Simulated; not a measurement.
# LuF3: the cost of one run

Program: an electronic-structure code. Level of theory: DFT PBE, scalar-relativistic, plane waves, PAW. These are calculated values, not measurements.

1 further run of the same task is left out (it didn't finish).

### 1 The structure to begin with

The structure is hexagonal, space group P6mm (No. 183). The conventional cell has a = 3.207 Å, b = 3.207 Å, c = 7.344 Å, α = 90.00°, β = 90.00°, γ = 120.00°. Lu (site symmetry 6mm) is surrounded by 7 F at 2.36 to 3.32 Å and 6 Lu at 3.21 Å. F (site symmetry 3m) is surrounded by 3 F at 1.85 Å and 3 Lu at 2.36 Å. Around F (site symmetry 6mm) lie 12 F at 3.16 to 3.21 Å and 1 Lu at 3.32 Å.

Coordinates:

```
CELL_PARAMETERS angstrom
3.20664 0.00000 0.00000
-1.60332 2.77703 0.00000
0.00000 0.00000 7.34353
ATOMIC_POSITIONS crystal
Lu 0.00000 0.00000 0.07670
F 0.33333 0.66667 0.27522
F 0.66667 0.33333 0.27522
F 0.00000 0.00000 0.62397
```

A structure generator made this guess: random cell by space group and Wyckoff sites (P6mm, No. 183). Its size is a rough estimate.

### 2 The guess as it stands, on a coarse mesh

Contents of input.yaml:

```yaml
crystal:
  lattice:
    - [3.20664172, 0.0, 0.0]
    - [-1.60332086, 2.77703319, 0.0]
    - [0.0, 0.0, 7.34353381]
  atoms:
    - { symbol: Lu, position: [0.0, 0.0, 0.07670369] }
    - { symbol: F, position: [0.33333333, 0.66666667, 0.27521912] }
    - { symbol: F, position: [0.66666667, 0.33333333, 0.27521912] }
    - { symbol: F, position: [0.0, 0.0, 0.62397488] }
basis:
  ecutwfc: 420
kpoints:
  mp_grid: { grid: [6, 6, 4] }
hamiltonian:
  xc: pbe
scf:
  occupations: { method: gaussian, width: 0.1 }
  lower_state_search: "off"
output:
  forces: true
  stress: true
  eigenvalues: true
```

The run is started by

```bash
$ dft run input.yaml --threads 1 --pin off --max-ram 2560MiB --backend cpu --events-out ev --progress --plain --runs-dir out
```

What time and memory should one allow on 1 thread of Arm Neoverse V1, shared host?

About 4.4 s, with a peak of 0.3 GiB.
